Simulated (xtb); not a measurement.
# Al3P3H6 ((HAlPH)3 ring) at GFN0-xTB, part 2 of 2

xtb 6.7.1. Earlier steps stand in the parts before.

**3. The distorted shape at the same level**

File .CHRG:

```
0
```

File .UHF:

```
0
```

File in.coord:

```
$coord angs
    -0.8191100     1.4538790     1.0992050  Al
    -2.2315800     1.6744090     1.7230550  H
    -0.2762100     2.6605690    -0.8109850  P
    -0.3240800     0.6285990    -1.9353550  Al
    -1.3441400     0.4274890    -3.0940950  H
     1.1122500    -1.1806810    -1.6595750  P
     0.4665900    -1.4757710     0.5504550  Al
     0.0223700    -2.9271210     0.9027550  H
     0.5273100     0.0119390     2.3309650  P
     1.2477500     2.1281600    -0.4181300  H
     0.0861800    -2.0515910    -2.0788450  H
    -0.6540200    -0.5859310     2.8268750  H
$end
```

The run is started by

```
xtb in.coord --json --grad --gfn0 | tee run.log
```

Log:

```text
* xtb version 6.7.1
   ID    Z sym.   atoms
    1   13 Al     1, 4, 7
    2    1 H      2, 5, 8, 10-12
    3   15 P      3, 6, 9

           -------------------------------------------------
          |                Calculation Setup                |
           -------------------------------------------------

          program call               : xtb in.coord --json --grad --gfn0
          coordinate file            : in.coord
          omp threads                :                     1

molecular fragmentation (1/2 indicates fragments):
111112222122
# atoms in fragment 1/2:     6     6
 fragment masses (1/2) :       87.96       91.95
CMA distance (Bohr)    :   5.538
constraining FC (au)   :  0.0500
########################################################################
[WARNING] Please study the warnings concerning your input carefully
-1- prog_main_parseArguments: The use of '--gfn0' is discouraged, please use '--gfn 0' next time
########################################################################

           -------------------------------------------------
          |                 G F N 0 - x T B                 |
           -------------------------------------------------

      * Hamiltonian:
        H0-scaling (s, p, d)           2.000000    2.486800    2.270000
        zeta-weighting                 1.000000
      * Dispersion:
        s8                             2.850000
        a1                             0.800000
        a2                             4.600000
        s9                             0.000000
      * Repulsion:
        kExp                           1.500000
        rExp                           1.000000
      * Coulomb:
        alpha                          0.000000
        third order                    atomic
        anisotropic                    false
      * Polar bond correction:
        rad-shift                      0.053700
        strength                      -0.012900
        en-exp                         3.484700
        en-scale                       0.509700

          ...................................................
          :                      SETUP                      :
          :.................................................:
          :  # basis functions                  72          :
          :  # atomic orbitals                  66          :
          :  # shells                           30          :
          :  # electrons                        30          :
          :  electronic temp.          300.0000000     K    :
          :  accuracy                    1.0000000          :
          :  -> integral cutoff          0.2500000E+02      :
          :  -> integral neglect         0.1000000E-07      :
          ...................................................
  Checking positiv definite overlap ...  done.

         #    Occupation            Energy/Eh            Energy/eV
      -------------------------------------------------------------
         1        2.0000           -0.6284814             -17.1019
       ...           ...                  ...                  ...
         9        2.0000           -0.4770443             -12.9810
        10        2.0000           -0.4384326             -11.9304
        11        2.0000           -0.4171977             -11.3525
        12        2.0000           -0.4158522             -11.3159
        13        2.0000           -0.4028998             -10.9635
        14        2.0000           -0.3912725             -10.6471
        15        2.0000           -0.3868621             -10.5271 (HOMO)
        16                         -0.2976017              -8.0982 (LUMO)
        17                         -0.2646120              -7.2005
        18                         -0.2460850              -6.6963
        19                         -0.2440852              -6.6419
        20                         -0.2152828              -5.8581
       ...                                ...                  ...
        66                          3.4060917              92.6845
      -------------------------------------------------------------
                  HL-Gap            0.0892603 Eh            2.4289 eV
             Fermi-level            0.0000000 Eh            0.0000 eV

 EHT (total)                   0 d,  0 h,  0 min,  0.010 sec
 EHT setup                      ...        0 min,  0.000 sec (  1.031%)
 Coordination number            ...        0 min,  0.000 sec (  0.302%)
 EEQ model density              ...        0 min,  0.000 sec (  0.477%)
 D4 Dispersion                  ...        0 min,  0.000 sec (  1.333%)
 Integral evaluation            ...        0 min,  0.003 sec ( 31.961%)
 Cholesky factorization         ...        0 min,  0.000 sec (  1.010%)
 Zeroth order Hamiltonian       ...        0 min,  0.001 sec ( 11.542%)
 Gradient calculation           ...        0 min,  0.005 sec ( 50.061%)

         :::::::::::::::::::::::::::::::::::::::::::::::::::::
         ::                     SUMMARY                     ::
         :::::::::::::::::::::::::::::::::::::::::::::::::::::
         :: total energy             -14.611583650244 Eh    ::
         :: gradient norm              0.053820055536 Eh/a0 ::
         :: HOMO-LUMO gap              2.428897392829 eV    ::
         ::.................................................::
         :: H0 energy                -14.638693262706 Eh    ::
         :: repulsion energy           0.080989589018 Eh    ::
         :: electrostat energy        -0.048818441864 Eh    ::
         :: -> Gsolv                   0.000000000000 Eh    ::
         ::    -> Gsasa                0.000000000000 Eh    ::
         ::    -> Gshift               0.000000000000 Eh    ::
         :: dispersion energy         -0.005061534692 Eh    ::
         :: short-range corr.          0.000000000000 Eh    ::
         :: add. restraining           0.000000000000 Eh    ::
         :: total charge              -0.000000000000 e     ::
         :::::::::::::::::::::::::::::::::::::::::::::::::::::

           -------------------------------------------------
          |                Property Printout                |
           -------------------------------------------------

    * Orbital Energies and Occupations

         #    Occupation            Energy/Eh            Energy/eV
      -------------------------------------------------------------
         1        2.0000           -0.6284814             -17.1019
       ...           ...                  ...                  ...
         3        2.0000           -0.6131357             -16.6843
         4        2.0000           -0.5225902             -14.2204
         5        2.0000           -0.5206171             -14.1667
         6        2.0000           -0.5200727             -14.1519
         7        2.0000           -0.4824767             -13.1289
         8        2.0000           -0.4794968             -13.0478
         9        2.0000           -0.4770443             -12.9810
        10        2.0000           -0.4384326             -11.9304
        11        2.0000           -0.4171977             -11.3525
        12        2.0000           -0.4158522             -11.3159
        13        2.0000           -0.4028998             -10.9635
        14        2.0000           -0.3912725             -10.6471
        15        2.0000           -0.3868621             -10.5271 (HOMO)
        16                         -0.2976017              -8.0982 (LUMO)
        17                         -0.2646120              -7.2005
        18                         -0.2460850              -6.6963
        19                         -0.2440852              -6.6419
        20                         -0.2152828              -5.8581
        21                         -0.1931492              -5.2559
        22                         -0.1888017              -5.1376
        23                         -0.1773490              -4.8259
        24                         -0.1751188              -4.7652
        25                         -0.1596757              -4.3450
        26                         -0.1392087              -3.7881
       ...                                ...                  ...
        66                          3.4060917              92.6845
      -------------------------------------------------------------
                  HL-Gap            0.0892603 Eh            2.4289 eV
             Fermi-level            0.0000000 Eh            0.0000 eV

     #   Z          covCN         q      C6AA      α(0)
     1  13          3.128     0.196   143.111    23.295
     2   1          0.878    -0.105     5.776     3.763
     3  15          2.662    -0.029   166.557    23.213
     4  13          3.041     0.198   143.029    23.289
     5   1          0.879    -0.105     5.780     3.764
     6  15          2.754    -0.018   165.200    23.063
     7  13          2.974     0.199   143.031    23.290
     8   1          0.879    -0.102     5.645     3.720
     9  15          2.753    -0.018   165.175    23.061
    10   1          0.885    -0.085     5.078     3.527
    11   1          0.976    -0.065     4.456     3.299
    12   1          0.976    -0.065     4.470     3.304

 Mol. C6AA /au·bohr⁶  :       7725.969571
 Mol. C8AA /au·bohr⁸  :     468809.671593
 Mol. α(0) /au        :        160.587290

Wiberg/Mayer (AO) data.
largest (>0.10) Wiberg bond orders for each atom

 ---------------------------------------------------------------------------
     #   Z sym  total        # sym  WBO       # sym  WBO       # sym  WBO
 ---------------------------------------------------------------------------
     1  13      3.478 --     9      0.998     3      0.976     2      0.847
                             4      0.246     7      0.219    10      0.116
     2   1      0.885 --     1      0.847
     3  15      2.965 --     4      0.983     1      0.976    10      0.739
                             6      0.113     9      0.103
     4  13      3.465 --     6      0.996     3      0.983     5      0.849
                             1      0.246     7      0.201    10      0.119
     5   1      0.888 --     4      0.849
     6  15      3.114 --     4      0.996     7      0.986    11      0.856
                             9      0.126     3      0.113
     7  13      3.393 --     9      0.987     6      0.986     8      0.855
                             1      0.219     4      0.201
     8   1      0.893 --     7      0.855
     9  15      3.102 --     1      0.998     7      0.987    12      0.851
                             6      0.126     3      0.103
    10   1      0.970 --     3      0.739     4      0.119     1      0.116
    11   1      0.985 --     6      0.856
    12   1      0.985 --     9      0.851
 ---------------------------------------------------------------------------

Topologies differ in total number of bonds
Writing topology from bond orders to xtbtopo.mol

 dipole moment from electron density (au)
     X       Y       Z
   0.6894   0.5919  -0.0146  total (Debye):    2.310

           -------------------------------------------------
          | TOTAL ENERGY              -14.611583650244 Eh   |
          | GRADIENT NORM               0.053820055536 Eh/α |
          | HOMO-LUMO GAP               2.428897392829 eV   |
           -------------------------------------------------

------------------------------------------------------------------------
------------------------------------------------------------------------
 total:
 * wall-time:     0 d,  0 h,  0 min,  0.025 sec
 *  cpu-time:     0 d,  0 h,  0 min,  0.025 sec
 * ratio c/w:     0.983 speedup
 SCF:
 * wall-time:     0 d,  0 h,  0 min,  0.010 sec
 *  cpu-time:     0 d,  0 h,  0 min,  0.010 sec
 * ratio c/w:     0.981 speedup
```

Standard error:

```text
normal termination of xtb
```

Run time: 0.041 s. Hardware: 1 thread of Arm Neoverse N1, shared host.

**4. Outcome**

What follows sums up all 2 parts.

At GFN0-xTB:

```
                                                          quantity          value
                                         first shape: total energy   -14.62069 Eh
                                        first shape: dipole moment         2.93 D
                                          first shape: HOMO energy      -10.53 eV
                                          first shape: LUMO energy       -8.08 eV
                                        first shape: HOMO–LUMO gap        2.45 eV
                                    first shape: dispersion energy  -13.26 kJ/mol
                             first shape: largest force on an atom     0.712 eV/Å
                       first shape: mean polarisability (D4 model)    160.5 bohr³
                                     distorted shape: total energy   -14.61158 Eh
                                    distorted shape: dipole moment         2.31 D
                                      distorted shape: HOMO energy      -10.53 eV
                                      distorted shape: LUMO energy       -8.10 eV
                                    distorted shape: HOMO–LUMO gap        2.43 eV
                                distorted shape: dispersion energy  -13.29 kJ/mol
                         distorted shape: largest force on an atom     1.681 eV/Å
                   distorted shape: mean polarisability (D4 model)    160.6 bohr³
energy change with the P3–H10 bond stretched from 1.445 to 1.661 Å       0.248 eV
```

With the P3–H10 bond stretched from 1.445 to 1.661 Å the energy rises by 0.25 eV (5.7 kcal/mol). The first shape isn't relaxed at this level, so the change isn't measured from a minimum. The largest force (first shape) is 0.71 eV/Å: the shape isn't a stationary point for this species at this level.
